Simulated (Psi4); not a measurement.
# GaH5O (SMILES [OH2+][GaH3-]): a chain of runs, part 2 of 2

Psi4 1.11. Earlier steps stand in the parts before.

### Step 3. Vibrational wavenumbers at PBE/def2-SVP (density fitting) (run 2)

Input file gah5o.xyz:

```xyz
7
GaH5O
O     -0.250493    -1.229707    -0.186114
Ga     0.158438     0.943211    -0.133323
H     -0.947378    -1.391961     0.479345
H      0.540445    -1.679150     0.170431
H      0.086156     1.278620    -1.676744
H     -1.089264     1.268582     0.801563
H      1.581685     0.786259     0.565909
```

Input file run_ase.py:

```python
import numpy as np
from ase.calculators.psi4 import Psi4
from ase.io import read
from ase.vibrations import Vibrations

a = read('gah5o.xyz')
calc = Psi4(atoms=a, method='pbe', basis='def2-SVP', memory='1600MB', num_threads=1, charge=0, multiplicity=1, label='gah5o')
a.calc = calc

vib = Vibrations(a, delta=0.005)
vib.run()
vib.summary()
```

Started as:

```sh
$ python run_ase.py
```

gah5o.dat:

```text
gradient() will perform analytic gradient computation.

   => Loading Basis Set <=

    Name: DEF2-SVP
    Role: ORBITAL
    Keyword: BASIS

         ---------------------------------------------------------
                                   SCF
                              RKS Reference
                        1 Threads,   1525 MiB Core
         ---------------------------------------------------------

  ==> Geometry <==

    Molecular point group: c1
    Full point group: C1

    Geometry (in Angstrom), charge = 0, multiplicity = 1:

       Center              X                  Y                   Z               Mass
    ------------   -----------------  -----------------  -----------------  -----------------
         O           -0.329270606170    -1.736675648134    -0.054743557595    15.994914619570
         GA           0.079660393830     0.436242351866    -0.001952557595    68.925573500000
         H           -1.026155606170    -1.898929648134     0.610715442405     1.007825032230
         H            0.461667393830    -2.186118648134     0.301801442405     1.007825032230
         H            0.007378393830     0.771651351866    -1.545373557595     1.007825032230
         H           -1.168041606170     0.761613351866     0.932933442405     1.007825032230
         H            1.502907393830     0.279290351866     0.702279442405     1.007825032230

  Running in c1 symmetry.

  Rotational constants: A =      1.83138  B =      0.21745  C =      0.21555 [cm^-1]
  Rotational constants: A =  54903.30116  B =   6518.95288  C =   6462.04379 [MHz]
  Nuclear repulsion =  117.654848456125450

  Charge       = 0
  Multiplicity = 1
  Electrons    = 44
  Nalpha       = 22
  Nbeta        = 22

  ==> Algorithm <==

  SCF Algorithm Type is DF.
  DIIS enabled.
  MOM disabled.
  Fractional occupation disabled.
  Guess Type is SAD.
  Energy threshold   = 1.00e-08
  Density threshold  = 1.00e-08
  Integral threshold = 1.00e-12

  ==> Primary Basis <==

  Basis Set: DEF2-SVP
    Blend: DEF2-SVP
    Number of shells: 33
    Number of basis functions: 71
    Number of Cartesian functions: 75
    Spherical Harmonics?: true
    Max angular momentum: 2

  ==> DFT Potential <==

   => LibXC <=

    Version 7.1.2

   => Composite Functional: PBE <=

    PBE GGA Exchange-Correlation Functional

    Deriv               =              1
    GGA                 =           TRUE
    Meta                =          FALSE

    Exchange Hybrid     =          FALSE
    MP2 Hybrid          =          FALSE

   => Exchange Functionals <=

    1.0000     XC_GGA_X_PBE

   => Correlation Functionals <=

    1.0000     XC_GGA_C_PBE

   => LibXC Density Thresholds  <==

    XC_GGA_C_PBE:  1.00E-12
    XC_GGA_X_PBE:  1.00E-15

   => Molecular Quadrature <=

    Radial Scheme          =       TREUTLER
    Pruning Scheme         =           NONE
    Nuclear Scheme         =       TREUTLER

    Blocking Scheme        =         OCTREE
    BS radius alpha        =              1
    Pruning alpha          =              1
    Radial Points          =             75
    Spherical Points       =            302
    Total Points           =         152720
    Total Blocks           =           1190
    Max Points             =            256
    Max Functions          =             71
    Weights Tolerance      =       1.00E-15

   => Loading Basis Set <=

    Name: (DEF2-SVP AUX)
    Role: JKFIT
    Keyword: DF_BASIS_SCF

  ==> Integral Setup <==

  DFHelper Memory: AOs need 0.019 GiB; user supplied 0.867 GiB.
  SCF_SUBTYPE=INCORE selected. In-core MEM_DF algorithm will be used.
  Using in-core AOs.

  ==> MemDFJK: Density-Fitted J/K Matrices <==

    J tasked:                   Yes
    K tasked:                    No
    wK tasked:                   No
    Memory [MiB]:               887
    Algorithm:                 Core
    Schwarz Cutoff:           1E-12
    Mask sparsity (%):       0.2380
    Fitting Condition:        1E-10

   => Auxiliary Basis Set <=

  Basis Set: (DEF2-SVP AUX)
    Blend: DEF2-UNIVERSAL-JKFIT
    Number of shells: 115
    Number of basis functions: 433
    Number of Cartesian functions: 564
    Spherical Harmonics?: true
    Max angular momentum: 5

  Cached 100.0% of DFT collocation blocks in 0.251 [GiB].

  Minimum eigenvalue in the overlap matrix is 2.3645840021E-02.
  Reciprocal condition number of the overlap matrix is 5.2239979137E-03.
    Using symmetric orthogonalization.

  ==> Pre-Iterations <==

  SCF Guess: Superposition of Atomic Densities via on-the-fly atomic UHF (no occupation information).

   -------------------------
    Irrep   Nso     Nmo
   -------------------------
     A         71      71
   -------------------------
    Total      71      71
   -------------------------

  ==> Iterations <==

                           Total Energy        Delta E     RMS |[F,P]|

   @DF-RKS iter SAD: -1999.02062414651436   -1.99902e+03   0.00000e+00
   @DF-RKS iter   1: -2000.28592478575047   -1.26530e+00   3.72501e-02 DIIS/ADIIS
   @DF-RKS iter   2: -1947.25742695579265    5.30285e+01   1.06287e-01 ADIIS
   @DF-RKS iter   3: -1999.95112258988229   -5.26937e+01   5.05997e-02 DIIS/ADIIS
   @DF-RKS iter   4: -2002.32668016875141   -2.37556e+00   4.65168e-03 DIIS/ADIIS
   @DF-RKS iter   5: -2002.29966566837879    2.70145e-02   6.15201e-03 DIIS/ADIIS
   @DF-RKS iter   6: -2002.37052351723196   -7.08578e-02   4.97758e-04 DIIS/ADIIS
   @DF-RKS iter   7: -2002.37104941342113   -5.25896e-04   4.81892e-05 DIIS
   @DF-RKS iter   8: -2002.37105689942587   -7.48600e-06   9.49346e-06 DIIS
   @DF-RKS iter   9: -2002.37105733159729   -4.32171e-07   2.75696e-06 DIIS
   @DF-RKS iter  10: -2002.37105736550143   -3.39041e-08   5.41119e-07 DIIS
   @DF-RKS iter  11: -2002.37105736640206   -9.00627e-10   4.92009e-08 DIIS
   @DF-RKS iter  12: -2002.37105736640592   -3.86535e-12   1.19620e-08 DIIS
   @DF-RKS iter  13: -2002.37105736640615   -2.27374e-13   1.25132e-09 DIIS
  Energy and wave function converged.

  ==> Post-Iterations <==

   Electrons on quadrature grid:
      Ntotal   =   44.0000026422 ; deviation = 2.642e-06

    Orbital Energies [Eh]
    ---------------------

    Doubly Occupied:

       1A   -370.868416     2A    -45.288499     3A    -40.145680
       4A    -40.142558     5A    -40.142413     6A    -18.837068
       7A     -5.235758     8A     -3.569412     9A     -3.559876
      10A     -3.559449    11A     -0.979711    12A     -0.702547
      13A     -0.698019    14A     -0.697602    15A     -0.693879
      16A     -0.693685    17A     -0.540597    18A     -0.435679
      19A     -0.373301    20A     -0.318953    21A     -0.239314
      22A     -0.236581

    Virtual:

      23A     -0.045630    24A      0.021544    25A      0.051793
      26A      0.058833    27A      0.072871    28A      0.076288
      29A      0.146401    30A      0.241423    31A      0.244508
      32A      0.275319    33A      0.319761    34A      0.345128
      35A      0.452857    36A      0.453978    37A      0.484293
      38A      0.521797    39A      0.527749    40A      0.698815
      41A      0.764934    42A      0.769491    43A      0.879783
      44A      0.920199    45A      0.933906    46A      1.145847
      47A      1.233100    48A      1.324419    49A      1.357509
      50A      1.484080    51A      1.554473    52A      1.610404
      53A      1.640317    54A      1.650259    55A      1.659367
      56A      1.677296    57A      1.723541    58A      1.835732
      59A      1.840245    60A      2.008220    61A      2.055483
      62A      2.095800    63A      2.102985    64A      2.273057
      65A      2.409093    66A      2.410253    67A      2.777462
      68A      2.813384    69A      2.993180    70A      3.322827
      71A      3.654073

    Final Occupation by Irrep:
              A
    DOCC [    22 ]
    NA   [    22 ]
    NB   [    22 ]

  @DF-RKS Final Energy: -2002.37105736640615

   => Energetics <=

    Nuclear Repulsion Energy =            117.6548484561254497
    One-Electron Energy =               -3024.5247097723831757
    Two-Electron Energy =                 989.5186340666318756
    DFT Exchange-Correlation Energy =     -85.0198301167802128
    Empirical Dispersion Energy =           0.0000000000000000
    VV10 Nonlocal Energy =                  0.0000000000000000
    Total Energy =                      -2002.3710573664061485

Computation Completed

Properties will be evaluated at   0.000000,   0.000000,   0.000000 [a0]

Properties computed using the SCF density matrix

 Multipole Moments:

 ------------------------------------------------------------------------------------
     Multipole            Electronic (a.u.)      Nuclear  (a.u.)        Total (a.u.)
 ------------------------------------------------------------------------------------

 L = 1.  Multiply by 2.5417464519 to convert [e a0] to [Debye]
 Dipole X            :          0.5837559           -0.7312043           -0.1474484
 Dipole Y            :          3.5483169           -4.9933849           -1.4450680
 Dipole Z            :         -0.4050421            0.9521923            0.5471502
 Magnitude           :                                                    1.5522036

 ------------------------------------------------------------------------------------

	total time  =          6 seconds =       0.10 minutes

         ------------------------------------------------------------
                                   SCF GRAD
         ------------------------------------------------------------

  ==> Geometry <==

    Molecular point group: c1
    Full point group: C1

    Geometry (in Angstrom), charge = 0, multiplicity = 1:

       Center              X                  Y                   Z               Mass
    ------------   -----------------  -----------------  -----------------  -----------------
         O           -0.329270606170    -1.736675648134    -0.054743557595    15.994914619570
         GA           0.079660393830     0.436242351866    -0.001952557595    68.925573500000
         H           -1.026155606170    -1.898929648134     0.610715442405     1.007825032230
         H            0.461667393830    -2.186118648134     0.301801442405     1.007825032230
         H            0.007378393830     0.771651351866    -1.545373557595     1.007825032230
         H           -1.168041606170     0.761613351866     0.932933442405     1.007825032230
         H            1.502907393830     0.279290351866     0.702279442405     1.007825032230

  Nuclear repulsion =  117.654848456125450

  ==> Basis Set <==

  Basis Set: DEF2-SVP
    Blend: DEF2-SVP
    Number of shells: 33
    Number of basis functions: 71
    Number of Cartesian functions: 75
    Spherical Harmonics?: true
    Max angular momentum: 2

  ==> DFJKGrad: Density-Fitted SCF Gradients <==

    Gradient:                    1
    J tasked:                  Yes
    K tasked:                   No
    wK tasked:                  No
    Integrals threads:           1
    Memory [MiB]:             1144
    Schwarz Cutoff:          1E-12
    Fitting Condition:       1E-10

   => Auxiliary Basis Set <=

  Basis Set: (DEF2-SVP AUX)
    Blend: DEF2-UNIVERSAL-JKFIT
    Number of shells: 115
    Number of basis functions: 433
    Number of Cartesian functions: 564
    Spherical Harmonics?: true
    Max angular momentum: 5

  ==> DFT Potential <==

   => LibXC <=

    Version 7.1.2

   => Composite Functional: PBE <=

    PBE GGA Exchange-Correlation Functional

    Deriv               =              1
    GGA                 =           TRUE
    Meta                =          FALSE

    Exchange Hybrid     =          FALSE
    MP2 Hybrid          =          FALSE

   => Exchange Functionals <=

    1.0000     XC_GGA_X_PBE

   => Correlation Functionals <=

    1.0000     XC_GGA_C_PBE

   => LibXC Density Thresholds  <==

    XC_GGA_C_PBE:  1.00E-12
    XC_GGA_X_PBE:  1.00E-15

   => Molecular Quadrature <=

    Radial Scheme          =       TREUTLER
    Pruning Scheme         =           NONE
    Nuclear Scheme         =       TREUTLER

    Blocking Scheme        =         OCTREE
    BS radius alpha        =              1
    Pruning alpha          =              1
    Radial Points          =             75
    Spherical Points       =            302
    Total Points           =         152720
    Total Blocks           =           1190
    Max Points             =            256
    Max Functions          =             71
    Weights Tolerance      =       1.00E-15

  -Total Gradient:
     Atom            X                  Y                   Z
    ------   -----------------  -----------------  -----------------
       1       -0.000004204793     0.000090874614    -0.000053246045
       2       -0.000372172397     0.000084452918    -0.000332764325
       3        0.000117515580    -0.000072094388     0.000049207745
       4       -0.000112561164    -0.000043397760     0.000039645302
       5       -0.000062384022     0.000021971508    -0.000064829292
       6        0.000074237041    -0.000022082676     0.000022108834
       7        0.000365885085    -0.000048618660     0.000351094646

	total time  =          1 seconds =       0.02 minutes
```

On the terminal:

```text
---------------------
  #    meV     cm^-1
---------------------
  0    2.9i     23.2i
  1    0.8i      6.4i
  2    0.1i      1.0i
  3    0.0i      0.3i
  4    0.0i      0.2i
  5    0.7       5.9
  6    7.1      57.1
  7   34.0     274.4
  8   41.4     333.6
  9   46.9     378.1
 10   63.8     514.7
 11   78.4     632.5
 12   89.7     723.8
 13   89.9     724.7
 14   91.3     736.3
 15  195.1    1573.5
 16  230.0    1854.7
 17  230.6    1859.7
 18  236.1    1904.6
 19  456.0    3677.9
 20  467.8    3772.9
---------------------
Zero-point energy: 1.179 eV
```

Wall time 5.8 min (1 thread of Intel Xeon Platinum 8259CL at 2.50GHz (Skylake/Cascade Lake), shared host); peak memory 1.4 GiB.

### Step 4. Results

The summary covers parts 1 to 2.

| quantity | value |
| --- | --- |
| run 1, PBE/def2-SVP: total energy at the end | -2002.37106 Eh |
| run 1, PBE/def2-SVP: dipole moment | 3.95 D |
| run 1, PBE/def2-SVP: HOMO energy | -6.43 eV |
| run 1, PBE/def2-SVP: LUMO energy | -1.24 eV |
| run 1, PBE/def2-SVP: HOMO–LUMO gap | 5.19 eV |

In words: The optimisation (run 1, PBE/def2-SVP) took 24 steps and changed the energy by -0.015 eV.
